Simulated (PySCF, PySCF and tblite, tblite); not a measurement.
# C₄H₉BOSi: a path driven as rotation about a bond, and NMR exchange

Aim: the barrier and rate of rotation about a bond in C₄H₉BOSi (`CBC1=C[C@@H]1[SiH2]O`), and what it does to NMR lines.

Computed with tblite 0.8.0 (tight binding) and PySCF 2.14.0 (DFT, with response routines of our own); each step states its level. Atoms count from 0 throughout.

## 1. The starting structure

16 atoms, charge 0, multiplicity 1; geometry from: force field or distance geometry start.

Bonds of the start (Å): B1–C2 1.57, B1–H10 1.19, C0–B1 1.57, C0–H7 1.11, C0–H8 1.11, C0–H9 1.10, C2–C3 1.44, C2–C4 1.39, C3–C4 1.39, C3–H11 1.09, C4–H12 1.11, C4–Si5 1.86, O6–H15 1.00, Si5–H13 1.48, Si5–H14 1.47, Si5–O6 1.72.

## 2. GFN2-xTB relaxation, start minimum

What the job is given:

```
{"job": {"xc": "GFN2-xTB", "basis": "xTB", "kind": "relax"}, "charge": 0, "multiplicity": 1}
C     -2.316400     0.809200     0.137500
B     -1.794300    -0.676500     0.144700
C     -0.315600    -0.991100    -0.284500
C      0.761800    -1.917500    -0.514000
C      0.916300    -0.561300    -0.760400
Si     1.930500     0.329000     0.518900
O      1.465900     1.982100     0.571200
H     -3.369200     0.840000     0.499100
H     -1.691600     1.435300     0.806000
H     -2.282500     1.211000    -0.891100
H     -2.492400    -1.561700     0.517300
H      1.154600    -2.937300    -0.479200
H      0.930900    -0.286500    -1.833100
H      3.363200     0.235200     0.162800
H      1.718500    -0.273500     1.844600
H      2.012800     2.372600     1.310800
```

Command:

```console
OMP_NUM_THREADS=1 python ens_run.py task.json out
```

This one command runs the whole study; its stages follow in the order run.

The log of the run:

```text
step      E/eV     max force
  0    -546.15002    7.546
  1    -547.18125    3.268
  2    -547.28764    3.872
  3    -547.41966    0.587
  4    -547.45436    0.573
  5    -547.49723    0.385
  6    -547.51340    0.350
  7    -547.53683    0.320
  8    -547.55031    0.396
  9    -547.56250    0.291
 10    -547.57060    0.260
 11    -547.57769    0.180
 12    -547.58405    0.192
 13    -547.58979    0.190
 14    -547.59430    0.170
 15    -547.59732    0.125
 16    -547.59955    0.098
 17    -547.60155    0.099
 18    -547.60335    0.124
 19    -547.60515    0.106
 20    -547.60705    0.108
 21    -547.60904    0.117
 22    -547.61115    0.103
 23    -547.61340    0.122
 24    -547.61559    0.104
 25    -547.61735    0.097
 26    -547.61860    0.085
 27    -547.61961    0.091
 28    -547.62069    0.088
 29    -547.62178    0.082
 30    -547.62254    0.062
 31    -547.62294    0.042
 32    -547.62323    0.037
 33    -547.62354    0.046
 34    -547.62381    0.043
 35    -547.62398    0.027
 36    -547.62407    0.023
 37    -547.62417    0.021
 38    -547.62428    0.025
 39    -547.62439    0.028
 40    -547.62451    0.027
 41    -547.62465    0.033
 42    -547.62483    0.033
 43    -547.62500    0.027
 44    -547.62515    0.035
 45    -547.62530    0.039
 46    -547.62549    0.037
 47    -547.62574    0.039
 48    -547.62597    0.036
 49    -547.62612    0.025
 50    -547.62623    0.026
 51    -547.62635    0.031
 52    -547.62655    0.047
 53    -547.62677    0.037
 54    -547.62697    0.034
 55    -547.62714    0.033
 56    -547.62732    0.040
 57    -547.62757    0.055
 58    -547.62785    0.045
 59    -547.62806    0.036
 60    -547.62824    0.048
 61    -547.62846    0.050
 62    -547.62879    0.061
 63    -547.62919    0.066
 64    -547.62958    0.044
 65    -547.62980    0.038
 66    -547.62993    0.040
 67    -547.63008    0.044
 68    -547.63026    0.043
 69    -547.63055    0.044
 70    -547.63087    0.043
 71    -547.63124    0.053
 72    -547.63169    0.052
 73    -547.63219    0.052
 74    -547.63264    0.048
 75    -547.63298    0.055
 76    -547.63332    0.044
 77    -547.63365    0.043
 78    -547.63409    0.048
 79    -547.63454    0.053
 80    -547.63492    0.043
 81    -547.63514    0.046
 82    -547.63534    0.042
 83    -547.63558    0.036
 84    -547.63585    0.031
 85    -547.63598    0.032
 86    -547.63610    0.033
 87    -547.63622    0.034
 88    -547.63643    0.043
 89    -547.63671    0.055
 90    -547.63694    0.062
 91    -547.63716    0.046
 92    -547.63738    0.031
 93    -547.63760    0.038
 94    -547.63787    0.056
 95    -547.63818    0.054
 96    -547.63845    0.040
 97    -547.63871    0.034
 98    -547.63897    0.042
 99    -547.63925    0.044
100    -547.63954    0.040
101    -547.63983    0.036
102    -547.64013    0.042
103    -547.64039    0.037
104    -547.64062    0.032
105    -547.64088    0.029
106    -547.64106    0.031
107    -547.64119    0.026
108    -547.64131    0.029
109    -547.64144    0.030
110    -547.64161    0.034
111    -547.64184    0.040
112    -547.64214    0.045
113    -547.64251    0.054
114    -547.64291    0.053
115    -547.64328    0.051
116    -547.64371    0.046
117    -547.64414    0.058
118    -547.64470    0.059
119    -547.64511    0.055
120    -547.64568    0.069
121    -547.64643    0.059
122    -547.64706    0.080
123    -547.64752    0.057
124    -547.64788    0.044
125    -547.64815    0.028
126    -547.64835    0.032
127    -547.64862    0.045
128    -547.64895    0.056
129    -547.64931    0.048
130    -547.64959    0.085
131    -547.64981    0.041
132    -547.64998    0.035
133    -547.65012    0.025
134    -547.65021    0.022
135    -547.65029    0.019
136    -547.65034    0.015
137    -547.65037    0.015
138    -547.65040    0.016
139    -547.65043    0.014
140    -547.65045    0.010
141    -547.65047    0.011
142    -547.65048    0.010
143    -547.65049    0.010
144    -547.65050    0.008
145    -547.65052    0.009
146    -547.65053    0.009
147    -547.65055    0.017
148    -547.65058    0.020
149    -547.65063    0.021
150    -547.65069    0.019
151    -547.65079    0.026
152    -547.65090    0.027
153    -547.65102    0.027
154    -547.65115    0.026
155    -547.65131    0.025
156    -547.65153    0.034
157    -547.65181    0.069
158    -547.65201    0.081
159    -547.65258    0.063
160    -547.65307    0.047
161    -547.65347    0.091
162    -547.65392    0.044
163    -547.65425    0.049
164    -547.65470    0.072
165    -547.65523    0.064
166    -547.65571    0.070
167    -547.65616    0.078
168    -547.65523    0.184
169    -547.65686    0.059
170    -547.65721    0.047
171    -547.65580    0.279
172    -547.65813    0.032
173    -547.65848    0.024
174    -547.65601    0.302
175    -547.65882    0.022
176    -547.65900    0.021
177    -547.65878    0.164
178    -547.65935    0.034
179    -547.65949    0.041
180    -547.65965    0.129
181    -547.65999    0.049
182    -547.66021    0.034
183    -547.66086    0.045
184    -547.66105    0.029
185    -547.66119    0.027
186    -547.66129    0.023
187    -547.66133    0.068
188    -547.66151    0.021
189    -547.66158    0.015
190    -547.66166    0.029
191    -547.66169    0.024
192    -547.66172    0.014
193    -547.66176    0.013
194    -547.66178    0.022
195    -547.66180    0.017
196    -547.66182    0.015
197    -547.66185    0.011
198    -547.66186    0.008
199    -547.66188    0.011
200    -547.66190    0.012
201    -547.66194    0.014
202    -547.66199    0.015
203    -547.66203    0.015
204    -547.66206    0.015
205    -547.66209    0.021
206    -547.66213    0.017
207    -547.66218    0.020
208    -547.66227    0.022
209    -547.66233    0.025
210    -547.66239    0.017
211    -547.66243    0.022
212    -547.66248    0.015
213    -547.66252    0.013
214    -547.66257    0.017
215    -547.66261    0.016
216    -547.66264    0.010
217    -547.66267    0.009
218    -547.66268    0.016
219    -547.66270    0.012
220    -547.66270    0.006
221    -547.66271    0.005
222    -547.66271    0.004
223    -547.66271    0.004
224    -547.66272    0.004
225    -547.66272    0.004
226    -547.66272    0.004
227    -547.66273    0.003
228    -547.66273    0.004
229    -547.66273    0.004
230    -547.66273    0.004
231    -547.66274    0.005
232    -547.66274    0.006
233    -547.66275    0.007
234    -547.66275    0.008
235    -547.66276    0.008
236    -547.66278    0.011
237    -547.66279    0.009
238    -547.66280    0.009
239    -547.66282    0.009
240    -547.66283    0.009
241    -547.66285    0.011
242    -547.66287    0.011
243    -547.66288    0.006
244    -547.66289    0.007
245    -547.66290    0.008
246    -547.66291    0.011
247    -547.66292    0.010
248    -547.66294    0.010
249    -547.66295    0.009
250    -547.66297    0.013
251    -547.66300    0.018
252    -547.66305    0.018
253    -547.66311    0.019
254    -547.66315    0.016
255    -547.66317    0.018
256    -547.66319    0.017
257    -547.66321    0.009
258    -547.66322    0.010
259    -547.66323    0.012
260    -547.66325    0.008
261    -547.66327    0.008
262    -547.66328    0.009
263    -547.66329    0.012
264    -547.66330    0.011
265    -547.66331    0.009
266    -547.66332    0.005
267    -547.66332    0.005
268    -547.66332    0.005
269    -547.66332    0.003
270    -547.66333    0.002
```

Gain 1.513 eV; displacement 0.83 Å root mean square.

## 3. Relaxed scan, rotation

What the job is given:

```
{"job": {"xc": "GFN2-xTB", "basis": "xTB", "coordinate": [["t", [0, 1, 2, 3], 0.25], ["t", [0, 1, 2, 4], 0.25], ["t", [10, 1, 2, 3], 0.25], ["t", [10, 1, 2, 4], 0.25]], "kind": "drive"}, "charge": 0, "multiplicity": 1}
C     -2.586722     0.460038     0.088277
B     -1.754030    -0.850238     0.366683
C     -0.395169    -1.019562    -0.250997
C      0.596230    -1.654157    -0.824369
C      0.871812    -0.210248    -0.623351
Si     1.967120     0.411887     0.768098
O      2.624308     1.752170     0.117339
H     -3.640309     0.255689    -0.092760
H     -2.550968     1.088013     0.979565
H     -2.207600     1.056433    -0.737869
H     -2.177055    -1.680002     1.081790
H      0.953689    -2.522324    -1.324124
H      0.834571     0.425053    -1.509847
H      3.016461    -0.548782     1.129033
H      1.205296     0.750518     1.975541
H      3.234768     2.294456     0.607571
```

The log of the run:

```text
point  coordinate     E/eV
  0    -36.500     -547.65619
  1    -21.500     -547.64384
  2     -6.600     -547.62309
  3      8.700     -547.62767
  4     23.700     -547.63427
  5     38.700     -547.64173
  6     53.600     -547.63822
  7     68.600     -547.62884
  8     83.700     -547.62260
  9     98.800     -547.62794
 10    113.800     -547.64379
 11    128.800     -547.65721
```

The highest point is number 8, 0.8 kcal/mol above the first.

## 4. Nudged elastic band, leg 1

Changed since step 3:

```diff
@@ -1,2 +1,2 @@
-{"job": {"xc": "GFN2-xTB", "basis": "xTB", "coordinate": [["t", [0, 1, 2, 3], 0.25], ["t", [0, 1, 2, 4], 0.25], ["t", [10, 1, 2, 3], 0.25], ["t", [10, 1, 2, 4], 0.25]], "kind": "drive"}, "charge": 0, "multiplicity": 1}
+{"job": {"xc": "GFN2-xTB", "basis": "xTB", "kind": "neb"}, "charge": 0, "multiplicity": 1}
 C     -2.586722     0.460038     0.088277
```

The log of the run:

```text
image   E - E0 / eV
  0       0.0000
  1       0.0087
  2       0.0249
  3       0.0406
  4       0.0370
  5       0.0295
  6       0.0197
```

The highest point is number 3, 0.9 kcal/mol above the first.

## 5. Saddle search, leg 1

What the job is given:

```
{"job": {"xc": "GFN2-xTB", "basis": "xTB", "kind": "saddle"}, "charge": 0, "multiplicity": 1}
C     -2.797339     0.253731    -0.230458
B     -1.626644    -0.542380     0.469240
C     -0.408337    -0.900185    -0.324060
C      0.493750    -1.439830    -1.089132
C      0.867398    -0.063106    -0.670860
Si     2.106690     0.269184     0.697382
O      2.794617     1.668057     0.225211
H     -3.725152    -0.314126    -0.172228
H     -2.991797     1.194737     0.282427
H     -2.608461     0.473719    -1.278393
H     -1.679684    -0.798864     1.613582
H      0.804745    -2.263663    -1.681083
H      0.721048     0.736704    -1.398323
H      3.107073    -0.799397     0.797415
H      1.472294     0.437999     2.008946
H      3.469799     2.087421     0.750332
```

The log of the run:

```text
step      E/eV     max force
  0    -547.62270   0.0403
  1    -547.62695   0.1055
  2    -547.62564   0.0300
  3    -547.62795   0.0203
  4    -547.62906   0.0646
  5    -547.62881   0.0163
  6    -547.62927   0.0235
  7    -547.62915   0.0197
  8    -547.62859   0.0906
  9    -547.62906   0.0190
 10    -547.62884   0.0199
 11    -547.62878   0.0093
 12    -547.62861   0.0375
 13    -547.62874   0.0085
 14    -547.62869   0.0182
 15    -547.62865   0.0103
 16    -547.62865   0.0162
 17    -547.62866   0.0041
lowest wavenumbers (cm-1): -48.9 21.6 47.5 95.6 152.9 164.4
```

Point group C1; 1 imaginary mode, 49i cm⁻¹, carried by C0, B1, H9, H10. Steps downhill from it reached both ends.

## 6. Nudged elastic band, leg 2

What the job is given:

```
{"job": {"xc": "GFN2-xTB", "basis": "xTB", "kind": "neb"}, "charge": 0, "multiplicity": 1}
C     -3.110413    -0.140015    -0.204822
B     -1.700417    -0.073411     0.500945
C     -0.437181    -0.354754    -0.260580
C      0.365993    -1.016490    -1.053580
C      0.989040     0.209021    -0.491414
Si     2.318024     0.129589     0.831526
O      3.156697     1.501327     0.571551
H     -3.809696    -0.741408     0.374104
H     -3.547345     0.857423    -0.253953
H     -3.080534    -0.534405    -1.217131
H     -1.628171     0.220706     1.635405
H      0.591804    -1.919371    -1.566947
H      1.014190     1.086222    -1.136233
H      3.191936    -1.040068     0.671464
H      1.767511     0.112078     2.190270
H      3.903200     1.736554     1.114245
```

The log of the run:

```text
image   E - E0 / eV
  0       0.0000
  1       0.0050
  2       0.0176
  3       0.0266
  4       0.0165
  5      -0.0038
  6      -0.0187
```

The highest point is number 3, 0.6 kcal/mol above the first.

## 7. Saddle search, leg 2

What the job is given:

```
{"job": {"xc": "GFN2-xTB", "basis": "xTB", "kind": "saddle"}, "charge": 0, "multiplicity": 1}
C     -3.064921    -0.409940    -0.160775
B     -1.751801     0.398411     0.172813
C     -0.437811    -0.018757    -0.446852
C      0.272654    -0.769982    -1.254795
C      1.050921     0.321457    -0.607729
Si     2.304374    -0.014085     0.748718
O      3.242772     1.314328     0.679332
H     -3.351497    -1.035410     0.685379
H     -3.906836     0.257473    -0.335366
H     -2.963459    -1.066414    -1.021238
H     -1.798227     1.340516     0.870559
H      0.349744    -1.586731    -1.932598
H      1.278906     1.187760    -1.228297
H      3.119035    -1.210730     0.493389
H      1.675107    -0.140905     2.067058
H      3.981039     1.433007     1.270401
```

The log of the run:

```text
step      E/eV     max force
  0    -547.61703   0.0482
  1    -547.62353   0.0664
  2    -547.62255   0.2510
  3    -547.62441   0.0491
  4    -547.62502   0.0454
  5    -547.62545   0.0642
  6    -547.62576   0.0218
  7    -547.62581   0.0137
  8    -547.62564   0.0717
  9    -547.62583   0.0033
lowest wavenumbers (cm-1): -54.6 22.2 50.4 96.0 157.1 178.6
```

Point group C1; 1 imaginary mode, 55i cm⁻¹, carried by C0, B1, H10, H9. Steps downhill from it reached both ends.

## 8. Shieldings, start: PBE0/pcSseg-1 in methanol

What the job is given:

```
{"job": {"kind": "nmr", "xc": "PBE0", "basis": "pcSseg-1", "solvent": "methanol", "pop": false}, "charge": 0, "multiplicity": 1}
C     -2.586722     0.460038     0.088277
B     -1.754030    -0.850238     0.366683
C     -0.395169    -1.019562    -0.250997
C      0.596230    -1.654157    -0.824369
C      0.871812    -0.210248    -0.623351
Si     1.967120     0.411887     0.768098
O      2.624308     1.752170     0.117339
H     -3.640309     0.255689    -0.092760
H     -2.550968     1.088013     0.979565
H     -2.207600     1.056433    -0.737869
H     -2.177055    -1.680002     1.081790
H      0.953689    -2.522324    -1.324124
H      0.834571     0.425053    -1.509847
H      3.016461    -0.548782     1.129033
H      1.205296     0.750518     1.975541
H      3.234768     2.294456     0.607571
```

The log of the run:

```text
coarse grid: 13720 points
cycle   1  E = -546.7202069922  dE =  8.492e-01  |g| = 7.692e-01  |ddm| = 3.526e+00
cycle   2  E = -546.6075514123  dE =  1.127e-01  |g| = 1.094e+00  |ddm| = 1.511e+00
cycle   3  E = -546.8349820217  dE = -2.274e-01  |g| = 9.743e-02  |ddm| = 1.000e+00
cycle   4  E = -546.8367054407  dE = -1.723e-03  |g| = 3.939e-02  |ddm| = 1.021e-01
cycle   5  E = -546.8370437006  dE = -3.383e-04  |g| = 1.333e-02  |ddm| = 3.776e-02
cycle   6  E = -546.8370862867  dE = -4.259e-05  |g| = 4.921e-03  |ddm| = 1.425e-02
cycle   7  E = -546.8370921276  dE = -5.841e-06  |g| = 7.462e-04  |ddm| = 4.049e-03
final grid: 127528 points
cycle   8  E = -546.8866766854  dE = -3.042e-05  |g| = 8.522e-03  |ddm| = 2.485e-02
cycle   9  E = -546.8866677108  dE =  8.975e-06  |g| = 1.095e-02  |ddm| = 1.604e-02
cycle  10  E = -546.8866932332  dE = -2.552e-05  |g| = 1.033e-03  |ddm| = 8.911e-03
cycle  11  E = -546.8866934481  dE = -2.149e-07  |g| = 1.640e-04  |ddm| = 8.693e-04
cycle  12  E = -546.8866934530  dE = -4.942e-09  |g| = 5.346e-05  |ddm| = 1.719e-04
cycle  13  E = -546.8866934537  dE = -6.174e-10  |g| = 2.510e-05  |ddm| = 6.447e-05
converged SCF energy = -546.8866934537

GIAO shielding tensors (ppm)
atom      isotropic    diamagn.    paramagn.     s11        s22        s33       span
  0 C      174.859     253.385     -78.526    145.234    181.912    197.431     52.197
  1 B       27.537     192.683    -165.146    -50.994      4.848    128.756    179.749
  2 C       58.663     253.443    -194.780    -81.618     83.800    173.806    255.424
  3 C       39.679     259.456    -219.777   -109.698     53.414    175.322    285.020
  4 C      172.978     249.795     -76.817    123.894    146.295    248.744    124.850
  5 Si     366.058     878.513    -512.455    323.484    352.123    422.567     99.083
  6 O      320.647     386.855     -66.208    279.779    310.909    371.253     91.474
  7 H       30.454      27.884       2.570     26.795     27.913     36.654      9.859
  8 H       30.708      30.457       0.251     26.483     28.740     36.902     10.419
  9 H       30.313      33.128      -2.815     26.478     30.354     34.108      7.630
 10 H       23.914      29.758      -5.845     18.270     26.270     27.201      8.931
 11 H       22.725      33.140     -10.415     18.843     23.964     25.369      6.525
 12 H       30.811      31.612      -0.801     24.675     27.842     39.915     15.240
 13 H       27.019      28.995      -1.976     23.981     25.327     31.749      7.768
 14 H       26.986      30.330      -3.344     23.857     26.085     31.014      7.157
 15 H       29.878      28.717       1.161     21.477     23.093     45.066     23.589
```

It took 17 s on 1 thread of INTEL XEON PLATINUM 8581C at 2.10GHz, shared host; peak memory 0.87 GiB.

In short: HOMO -6.94 eV, LUMO -1.79 eV; dipole 1.00 D.

(Continued in part 2 of 2.)

Hardware for the timed runs behind this: one thread of Intel Xeon Platinum 8581C. The machines were shared with other jobs.
